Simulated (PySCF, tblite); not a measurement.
**C5H7FGeO: geometry, infrared bands and NMR shifts**

What infrared bands and NMR shifts should C5H7FGeO (`C=[C](C)[Ge@H]1[O]C=[C]1F`) show?

Programs: tblite 0.8.0 and PySCF 2.14.0, with density-fitted response routines of our own. Each step states its level of theory. These are calculated values for one molecule in the gas phase, unless marked as measured. Atoms are numbered from 0 throughout.

### Step 1. Starting geometry

15 atoms, charge 0, multiplicity 1; geometry from: force field or distance geometry start.

Bonds of the start (Å): C0–C1 1.34, C1–C2 1.48, C1–Ge3 1.93, Ge3–O4 1.73, O4–C5 1.44, C5–C6 1.38, C6–F7 1.36, C6–Ge3 1.81, C0–H8 1.09, C0–H9 1.08, C2–H10 1.12, C2–H11 1.11, C2–H12 1.10, Ge3–H13 1.56, C5–H14 1.09.

### Step 2. Geometry optimisation with GFN2-xTB

The job: settings as JSON, then the geometry in Å.

```
{"job": {"kind": "relax", "xc": "GFN2-xTB", "basis": "xTB"}, "charge": 0, "multiplicity": 1}
C     -1.539400    -1.007400     1.003500
C     -0.984900    -0.294900     0.011500
C     -1.717400     0.817700    -0.636600
Ge     0.811400    -0.723600    -0.553700
O      1.593700     0.602000    -1.340100
C      2.423700     0.917500    -0.208800
C      2.050700    -0.116100     0.621900
F      2.427200    -0.499400     1.874400
H     -2.550900    -0.781800     1.340900
H     -1.014500    -1.816500     1.490200
H     -2.663500     0.431400    -1.100100
H     -1.985900     1.594900     0.113100
H     -1.115500     1.289600    -1.425900
H      1.114700    -2.124200    -1.159200
H      3.146200     1.718800    -0.053000
```

Run with:

```bash
$ OMP_NUM_THREADS=1 python probes_run.py task.json out
```

The driver reads the jobs from task.json and runs them one after another.

The program printed:

```text
step      E/eV     max force
  0    -676.96489    3.727
  1    -677.37869    1.670
  2    -677.49754    1.127
  3    -677.58476    0.654
  4    -677.62365    0.498
  5    -677.65655    0.572
  6    -677.67940    0.586
  7    -677.70748    0.466
  8    -677.72788    0.394
  9    -677.74191    0.399
 10    -677.75074    0.416
 11    -677.75763    0.401
 12    -677.76513    0.280
 13    -677.76917    0.136
 14    -677.77097    0.106
 15    -677.77271    0.136
 16    -677.77516    0.160
 17    -677.77827    0.174
 18    -677.78143    0.131
 19    -677.78406    0.125
 20    -677.78653    0.146
 21    -677.78944    0.186
 22    -677.79318    0.211
 23    -677.79737    0.184
 24    -677.80092    0.134
 25    -677.80349    0.136
 26    -677.80561    0.129
 27    -677.80772    0.162
 28    -677.80988    0.186
 29    -677.81218    0.185
 30    -677.81467    0.159
 31    -677.81716    0.131
 32    -677.81940    0.131
 33    -677.82122    0.138
 34    -677.82262    0.124
 35    -677.82385    0.101
 36    -677.82514    0.107
 37    -677.82678    0.144
 38    -677.82880    0.173
 39    -677.83080    0.153
 40    -677.83224    0.097
 41    -677.83308    0.076
 42    -677.83366    0.066
 43    -677.83413    0.057
 44    -677.83446    0.059
 45    -677.83474    0.054
 46    -677.83497    0.045
 47    -677.83520    0.034
 48    -677.83528    0.024
 49    -677.83539    0.023
 50    -677.83546    0.018
 51    -677.83553    0.017
 52    -677.83559    0.020
 53    -677.83566    0.022
 54    -677.83575    0.022
 55    -677.83583    0.021
 56    -677.83590    0.017
 57    -677.83596    0.021
 58    -677.83604    0.025
 59    -677.83615    0.025
 60    -677.83625    0.019
 61    -677.83632    0.019
 62    -677.83638    0.019
 63    -677.83645    0.020
 64    -677.83656    0.021
 65    -677.83667    0.021
 66    -677.83674    0.022
 67    -677.83680    0.021
 68    -677.83686    0.021
 69    -677.83693    0.020
 70    -677.83699    0.018
 71    -677.83703    0.018
 72    -677.83707    0.016
 73    -677.83713    0.019
 74    -677.83720    0.025
 75    -677.83726    0.023
 76    -677.83732    0.019
 77    -677.83738    0.024
 78    -677.83744    0.022
 79    -677.83749    0.015
 80    -677.83752    0.017
 81    -677.83755    0.017
 82    -677.83759    0.016
 83    -677.83765    0.018
 84    -677.83772    0.021
 85    -677.83778    0.024
 86    -677.83785    0.025
 87    -677.83795    0.025
 88    -677.83804    0.024
 89    -677.83813    0.023
 90    -677.83821    0.025
 91    -677.83833    0.032
 92    -677.83854    0.042
 93    -677.83893    0.064
 94    -677.83951    0.085
 95    -677.84024    0.083
 96    -677.84033    0.163
 97    -677.83787    0.381
 98    -677.84282    0.083
 99    -677.84418    0.099
100    -677.84774    0.405
101    -677.85114    0.106
102    -677.85532    0.102
103    -677.85067    0.570
104    -677.85927    0.090
105    -677.86082    0.120
106    -677.85711    0.530
107    -677.86397    0.138
108    -677.86532    0.141
109    -677.86579    0.379
110    -677.86896    0.163
111    -677.86993    0.135
112    -677.87373    0.203
113    -677.87675    0.153
114    -677.88096    0.229
115    -677.88271    0.182
116    -677.88531    0.156
117    -677.88661    0.162
118    -677.88875    0.123
119    -677.89054    0.127
120    -677.89133    0.071
121    -677.89225    0.131
122    -677.89315    0.070
123    -677.89382    0.075
124    -677.89468    0.060
125    -677.89515    0.057
126    -677.89549    0.044
127    -677.89531    0.127
128    -677.89588    0.054
129    -677.89601    0.019
130    -677.89618    0.018
131    -677.89628    0.021
132    -677.89636    0.024
133    -677.89651    0.028
134    -677.89666    0.023
135    -677.89679    0.023
136    -677.89690    0.028
137    -677.89702    0.033
138    -677.89717    0.035
139    -677.89734    0.037
140    -677.89755    0.047
141    -677.89782    0.048
142    -677.89817    0.057
143    -677.89876    0.070
144    -677.89977    0.092
145    -677.90078    0.097
146    -677.90192    0.099
147    -677.90193    0.198
148    -677.90518    0.161
149    -677.90750    0.103
150    -677.90915    0.200
151    -677.91127    0.115
152    -677.91263    0.061
153    -677.91472    0.148
154    -677.91641    0.141
155    -677.91831    0.120
156    -677.91994    0.207
157    -677.92135    0.189
158    -677.92231    0.125
159    -677.92331    0.087
160    -677.92427    0.107
161    -677.92538    0.107
162    -677.92724    0.112
163    -677.92802    0.100
164    -677.92922    0.099
165    -677.93015    0.059
166    -677.93060    0.059
167    -677.93095    0.064
168    -677.93125    0.046
169    -677.93157    0.034
170    -677.93177    0.031
171    -677.93204    0.034
172    -677.93220    0.029
173    -677.93233    0.029
174    -677.93245    0.024
175    -677.93256    0.023
176    -677.93265    0.029
177    -677.93274    0.023
178    -677.93281    0.022
179    -677.93287    0.020
180    -677.93290    0.017
181    -677.93294    0.015
182    -677.93300    0.017
183    -677.93307    0.030
184    -677.93313    0.031
185    -677.93319    0.025
186    -677.93323    0.023
187    -677.93327    0.015
188    -677.93329    0.013
189    -677.93330    0.009
```

The steps of the relaxation: (not every step is listed)

```csv
step,energy from step 0 (eV),largest force (eV/Å)
0,0.0000,3.7269
1,-0.4138,1.6705
2,-0.5326,1.1272
3,-0.6199,0.6543
4,-0.6588,0.4984
5,-0.6917,0.5720
6,-0.7145,0.5856
7,-0.7426,0.4658
8,-0.7630,0.3940
25,-0.8386,0.1364
42,-0.8688,0.0657
59,-0.8713,0.0249
76,-0.8724,0.0191
93,-0.8740,0.0636
110,-0.9041,0.1627
127,-0.9304,0.1273
144,-0.9349,0.0916
161,-0.9605,0.1070
178,-0.9679,0.0221
184,-0.9682,0.0311
185,-0.9683,0.0246
186,-0.9683,0.0231
187,-0.9684,0.0145
188,-0.9684,0.0132
189,-0.9684,0.0095
```

Close pairs (by a distance rule), those that changed most:

| bond | before (Å) | after (Å) | change (Å) |
| --- | --- | --- | --- |
| Ge3–O4 | 1.728 | 1.922 | +0.194 |
| Ge3–C6 | 1.813 | 1.970 | +0.157 |
| O4–C5 | 1.438 | 1.356 | -0.082 |
| C1–Ge3 | 1.931 | 1.990 | +0.059 |
| Ge3–C5 | 2.326 | 2.377 | +0.051 |
| C5–C6 | 1.378 | 1.332 | -0.045 |
| C2–H10 | 1.122 | 1.088 | -0.034 |
| Ge3–H13 | 1.556 | 1.532 | -0.024 |

The end geometry stands in the next job.

### Step 3. Infrared spectrum with GFN2-xTB

The job: settings as JSON, then the geometry in Å.

```
{"job": {"kind": "ir", "xc": "GFN2-xTB", "basis": "xTB"}, "charge": 0, "multiplicity": 1}
C     -1.460348    -0.564889     1.225838
C     -1.115876    -0.244741    -0.010055
C     -2.055188     0.261958    -1.052361
Ge     0.785725    -0.336665    -0.589468
O      1.611861     1.372678    -0.288195
C      2.568907     0.806795     0.488700
C      2.352709    -0.503949     0.592065
F      3.067285    -1.434495     1.253514
H     -2.478468    -0.479188     1.575967
H     -0.736929    -0.925618     1.940421
H     -3.072120     0.322369    -0.670474
H     -1.734571     1.251751    -1.379080
H     -2.040212    -0.393383    -1.924206
H      0.971534    -0.569995    -2.092052
H      3.331276     1.445361     0.907472
```

The program printed:

```text
mode    cm-1     km/mol
  1      26.4      0.06
  2      55.4      0.38
  3      82.4      0.46
  4     137.4      0.55
  5     213.3      2.59
  6     247.1     11.06
  7     287.9     14.65
  8     301.8      1.98
  9     330.5     27.26
 10     358.9     51.20
 11     393.7     49.39
 12     502.5      9.15
 13     521.2     29.65
 14     531.4     19.12
 15     629.1    109.37
 16     644.0     90.50
 17     679.4      8.76
 18     829.4     26.99
 19     905.1     32.44
 20     944.2      3.55
 21     996.3     13.70
 22    1033.4      1.04
 23    1084.6    100.36
 24    1119.0    192.23
 25    1161.7     27.76
 26    1194.6    141.77
 27    1384.5      8.97
 28    1401.7      2.17
 29    1456.5     10.96
 30    1464.3      6.40
 31    1652.7      7.22
 32    1686.1     12.16
 33    1778.2    459.25
 34    2985.2     17.50
 35    2999.3      8.18
 36    3027.5     30.68
 37    3064.0     18.50
 38    3065.3     35.35
 39    3090.9     28.26
```

Which atoms move in the most intense modes:

```
cm⁻¹  km/mol                                atoms
 359    51.2                    O4 47 %, Ge3 28 %
 394    49.4                              C1 54 %
 629   109.4                    H13 62 %, O4 13 %
 644    90.5  O4 36 %, F7 29 %, H13 16 %, C5 13 %
1085   100.4           H14 46 %, O4 33 %, C5 21 %
1119   192.2            C6 57 %, F7 19 %, C5 18 %
1195   141.8           H14 41 %, C5 31 %, O4 15 %
1778   459.2                             H13 98 %
```

### Step 4. NMR shieldings: PBE0/pcSseg-1

Settings changed since step 3:

```diff
@@ -1,2 +1,2 @@
-{"job": {"kind": "ir", "xc": "GFN2-xTB", "basis": "xTB"}, "charge": 0, "multiplicity": 1}
+{"job": {"kind": "nmr", "xc": "PBE0", "basis": "pcSseg-1"}, "charge": 0, "multiplicity": 1}
 C     -1.460348    -0.564889     1.225838
```

With the program's defaults for keys left out, this is: GIAO PBE0/pcSseg-1 NMR shielding, non-relativistic, gas phase.

The program printed:

```text
coarse grid: 61104 points
cycle   1  E = -2445.6269411478  dE =  4.779e-01  |g| = 1.193e+00  |ddm| = 3.757e+00
cycle   2  E = -2445.1643265858  dE =  4.626e-01  |g| = 1.911e+00  |ddm| = 2.026e+00
cycle   3  E = -2445.7606394602  dE = -5.963e-01  |g| = 4.693e-01  |ddm| = 1.622e+00
cycle   4  E = -2445.8030012156  dE = -4.236e-02  |g| = 1.181e-01  |ddm| = 4.340e-01
cycle   5  E = -2445.8051003932  dE = -2.099e-03  |g| = 4.476e-02  |ddm| = 1.213e-01
cycle   6  E = -2445.8054985884  dE = -3.982e-04  |g| = 1.276e-02  |ddm| = 4.378e-02
cycle   7  E = -2445.8055327667  dE = -3.418e-05  |g| = 2.881e-03  |ddm| = 1.237e-02
cycle   8  E = -2445.8055344286  dE = -1.662e-06  |g| = 1.171e-03  |ddm| = 2.802e-03
final grid: 129496 points
cycle   9  E = -2445.8055593514  dE =  6.769e-07  |g| = 2.076e-03  |ddm| = 2.977e-03
cycle  10  E = -2445.8055569251  dE =  2.426e-06  |g| = 3.747e-03  |ddm| = 4.485e-03
cycle  11  E = -2445.8055603952  dE = -3.470e-06  |g| = 1.892e-04  |ddm| = 2.905e-03
cycle  12  E = -2445.8055604026  dE = -7.356e-09  |g| = 3.539e-05  |ddm| = 1.745e-04
cycle  13  E = -2445.8055604028  dE = -2.533e-10  |g| = 1.157e-05  |ddm| = 3.640e-05
converged SCF energy = -2445.8055604028

GIAO shielding tensors (ppm)
atom      isotropic    diamagn.    paramagn.     s11        s22        s33       span
  0 C       51.050     254.148    -203.097    -61.266     65.291    149.126    210.393
  1 C       31.731     265.529    -233.798    -71.420     16.194    150.418    221.838
  2 C      160.519     246.197     -85.679    145.884    149.768    185.903     40.020
  3 Ge    1245.410    2755.534   -1510.125   1131.909   1250.693   1353.628    221.719
  4 O      248.062     400.602    -152.540    138.735    288.734    316.717    177.982
  5 C       28.509     254.527    -226.018    -50.005     51.101     84.431    134.436
  6 C       34.845     259.056    -224.211    -35.371     61.223     78.682    114.053
  7 F      332.786     470.816    -138.030    311.858    339.384    347.118     35.260
  8 H       25.353      30.643      -5.291     22.469     24.766     28.823      6.355
  9 H       25.572      32.365      -6.792     22.331     23.694     30.692      8.361
 10 H       29.513      28.922       0.591     25.739     27.679     35.122      9.382
 11 H       29.318      29.402      -0.084     24.758     28.900     34.297      9.538
 12 H       29.449      28.638       0.810     25.180     28.336     34.830      9.650
 13 H       25.013      28.318      -3.305     19.492     20.668     34.880     15.388
 14 H       24.389      29.199      -4.810     22.846     23.729     26.591      3.745
```

Wall time 84 s (1 thread of Arm Neoverse N1, shared host); peak memory 0.85 GiB.

Shifts follow as δ = σ(reference) − σ, with reference shieldings (ppm) from runs at the same level and on the same kind of geometry: 1H TMS 31.72, 13C TMS 186.9, 19F CFCl3 170.9, 17O H2O 336.1, 73Ge GeMe4 1331. The references are single molecules in the gas phase, so shifts against H2O, NH3, PH3, H3PO4 or CFCl3 are not on the usual liquid scales and can be off by tens of ppm. Atoms listed in one row are averaged.

| atoms | environment | σ (ppm) | δ (ppm) |
| --- | --- | --- | --- |
| C5 | alkene carbon bearing oxygen | 28.5 | 158.4 |
| C1 | fully substituted alkene carbon | 31.7 | 155.2 |
| C6 | β carbon of an enol-ether or enamine type C=C | 34.8 | 152.1 |
| C0 | terminal =CH2 carbon | 51.1 | 135.9 |
| C2 | allylic methyl carbon | 160.5 | 26.4 |
| H14 | hydrogen on an alkene carbon bearing oxygen | 24.39 | 7.33 |
| H13 | hydrogen on a germanium bonded to 2 C, O, in a 4-membered ring | 25.01 | 6.70 |
| H8 | hydrogen on a terminal =CH2 carbon | 25.35 | 6.36 |
| H9 | hydrogen on a terminal =CH2 carbon | 25.57 | 6.14 |
| H10, H11, H12 | hydrogen on an allylic methyl carbon | 29.43 | 2.29 |
| Ge3 | germanium bonded to 2 C, O, H, in a 4-membered ring | 1245 | 86 |
| O4 | oxygen bonded to C, Ge, in a 4-membered ring | 248.1 | 88.0 |
| F7 | vinylic fluorine | 332.8 | -161.8 |

The run also stored atomic charges by several schemes (e):

| atoms | Mulliken | IAO | Hirshfeld | ESP fit |
| --- | --- | --- | --- | --- |
| C0 | -0.04 | -0.29 | -0.09 | -0.53 |
| C1 | -0.70 | -0.20 | -0.06 | 0.17 |
| C2 | -0.17 | -0.42 | -0.12 | -0.51 |
| Ge3 | 0.91 | 0.90 | 0.44 | 0.53 |
| O4 | -0.62 | -0.58 | -0.26 | -0.45 |
| C5 | 0.21 | 0.04 | 0.00 | 0.03 |
| C6 | -0.09 | -0.06 | -0.07 | -0.14 |
| F7 | -0.27 | -0.26 | -0.11 | -0.13 |

Mayer bond orders: C0–C1 1.95, C1–C2 1.04, C1–Ge3 0.83, Ge3–O4 0.70, O4–C5 1.03, C5–C6 1.60, C6–F7 0.94, C6–Ge3 0.94.

Ring of atoms Ge3, O4, C5, C6: NICS(0) -7.1, NICS(1) -1.3, NICS(1)zz 2.8 ppm (means of both faces).

Orbitals, density, ELF and potential are computed afterwards from the orbital file.

Frontier orbitals at PBE0/pcSseg-1, with the share of their density that lies nearest to each atom:

| orbital | energy (eV) | lies on |
| --- | --- | --- |
| HOMO | -6.15 | C6 36 %; O4 33 %; C5 16 % |
| LUMO | -1.25 | Ge3 32 %; C0, C1 about 14 % each; H13 11 % |

ELF in a plane through or near 6 of the atoms.

Values, 10 rows by 14 columns:
```
0.00 0.00 0.00 0.00 0.00 0.00 0.00 0.00 0.00 0.00 0.00 0.00 0.00 0.00
0.00 0.00 0.00 0.00 0.00 0.00 0.00 0.03 0.01 0.00 0.00 0.00 0.00 0.00
0.00 0.00 0.00 0.00 0.00 0.00 0.44 0.99 0.37 0.91 0.82 0.00 0.00 0.00
0.00 0.00 0.00 0.05 0.06 0.26 0.03 0.93 0.55 0.97 0.82 0.00 0.00 0.00
0.00 0.00 0.00 0.10 0.80 0.63 0.14 0.46 0.72 0.21 0.17 0.55 0.00 0.00
0.00 0.00 0.04 0.59 0.77 0.15 0.15 0.80 0.71 0.42 0.97 0.98 0.02 0.00
0.00 0.00 0.05 0.44 0.22 0.48 0.25 0.13 0.17 0.71 0.40 0.09 0.00 0.00
0.00 0.00 0.00 0.01 0.02 0.10 0.03 0.02 0.03 0.15 0.05 0.00 0.00 0.00
0.00 0.00 0.00 0.00 0.00 0.00 0.00 0.00 0.00 0.00 0.00 0.00 0.00 0.00
0.00 0.00 0.00 0.00 0.00 0.00 0.00 0.00 0.00 0.00 0.00 0.00 0.00 0.00
```
The map spans 12.2 Å across and 9.7 Å up, centred on the molecule. Atoms in the plane (x, y in Å): C0 (1.2, 1.6), C1 (1.1, 0.3), C2 (2.2, -0.7), H8 (2.1, 2.1), H9 (0.4, 2.2), H10 (3.1, -0.2).

On the surface of density 0.002 e/bohr³ the electrostatic potential runs from -1.60 V near O4 to 1.76 V near Ge3.

### Step 5. Outcome

| quantity | value |
| --- | --- |
| strongest single infrared mode (GFN2-xTB) | 1778 cm⁻¹, 459 km/mol |
| zero-point energy (GFN2-xTB) | 63.3 kcal/mol |
| 13C shifts against TMS (PBE0/pcSseg-1) | 158.4, 155.2, 152.1, 135.9, 26.4 ppm |
| 1H shifts against TMS (PBE0/pcSseg-1, means over atoms taken as alike) | 7.33, 6.70, 6.36, 6.14, 2.29 ppm |
| 73Ge shifts against GeMe4 (PBE0/pcSseg-1) | 86 ppm |
| 17O shifts against H2O (PBE0/pcSseg-1) | 88.0 ppm |
| 19F shifts against CFCl3 (PBE0/pcSseg-1) | -161.8 ppm |
| surface potential, least and greatest | -1.60 V and 1.76 V |

In words: The optimisation took 189 steps and gained 0.968 eV; among the close pairs (by a distance rule), Ge3–O4 changed most, from 1.728 to 1.922 Å. All 39 modes are real, so the xTB geometry is a minimum. The strongest single mode, at 1778 cm⁻¹, moves mainly H13. Unscaled tight-binding wavenumbers are off by several per cent, some by more. Its intensities can rank the bands wrongly. The most deshielded hydrogen is H14 (hydrogen on an alkene carbon bearing oxygen), at 7.33 ppm: olefinic region. At PBE0/pcSseg-1, counted by nearest atom on the grid, the HOMO lies on C6 36 %; O4 33 %, the LUMO on Ge3 32 %; C0, C1 about 14 % each. Spin-orbit coupling is left out, which matters for shieldings and couplings at and beside the heavy atoms.
